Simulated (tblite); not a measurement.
# C5H15AlO: the cost of one run

Computed with tblite 0.8.0 and PySCF 2.14.0, with density-fitted response routines of our own, on a single molecule in the gas phase. Atoms count from 0, in the outputs and in this text.

### 1 The molecule as given

22 atoms, charge 0, multiplicity 1; geometry from: force field or distance geometry start.

Bonds of the start (Å): C0–C1 1.49, C1–C2 1.52, C1–C3 1.48, C3–O4 1.36, O4–C5 1.37, O4–Al6 1.85, C0–H7 1.14, C0–H8 1.11, C0–H9 1.10, C1–H10 1.11, C2–H11 1.13, C2–H12 1.12, C2–H13 1.11, C3–H14 1.12, C3–H15 1.11, C5–H16 1.13, C5–H17 1.09, C5–H18 1.14, Al6–H19 1.60, Al6–H20 1.62, Al6–H21 1.59.

### 2 Optimising the geometry with GFN2-xTB

Job settings and geometry (Å):

```
{"job": {"kind": "relax", "xc": "GFN2-xTB", "basis": "xTB"}, "charge": 0, "multiplicity": 1}
C     -1.426600    -1.329400     0.565100
C     -1.273800    -0.160500    -0.347600
C     -2.413200     0.795300    -0.024800
C      0.000900     0.596800    -0.301000
O      1.163900    -0.062400    -0.571800
C      1.504900    -1.130900     0.212600
Al     2.584500     1.114500    -0.469100
H     -2.488700    -1.287400     0.974600
H     -1.410800    -2.284500     0.006400
H     -0.817200    -1.300400     1.474800
H     -1.483900    -0.513700    -1.374400
H     -3.345400     0.466700    -0.570000
H     -2.616700     0.774200     1.075500
H     -2.163900     1.819300    -0.380300
H      0.069400     1.178900     0.657600
H     -0.099100     1.394800    -1.072700
H      1.624000    -0.852100     1.304000
H      0.956300    -2.059400     0.062900
H      2.576300    -1.377600    -0.082200
H      3.920800     0.231200    -0.542800
H      2.591400     1.777300     1.009900
H      2.536500     2.228800    -1.607400
```

On the command line:

```bash
OMP_NUM_THREADS=1 python probes_run.py task.json out
```

This one command runs all jobs of the session in turn.

Q: Estimate the wall time and peak memory of this first job on 1 thread of Arm Neoverse V1, shared host.

About 1 s, with a peak of 0.18 GiB.
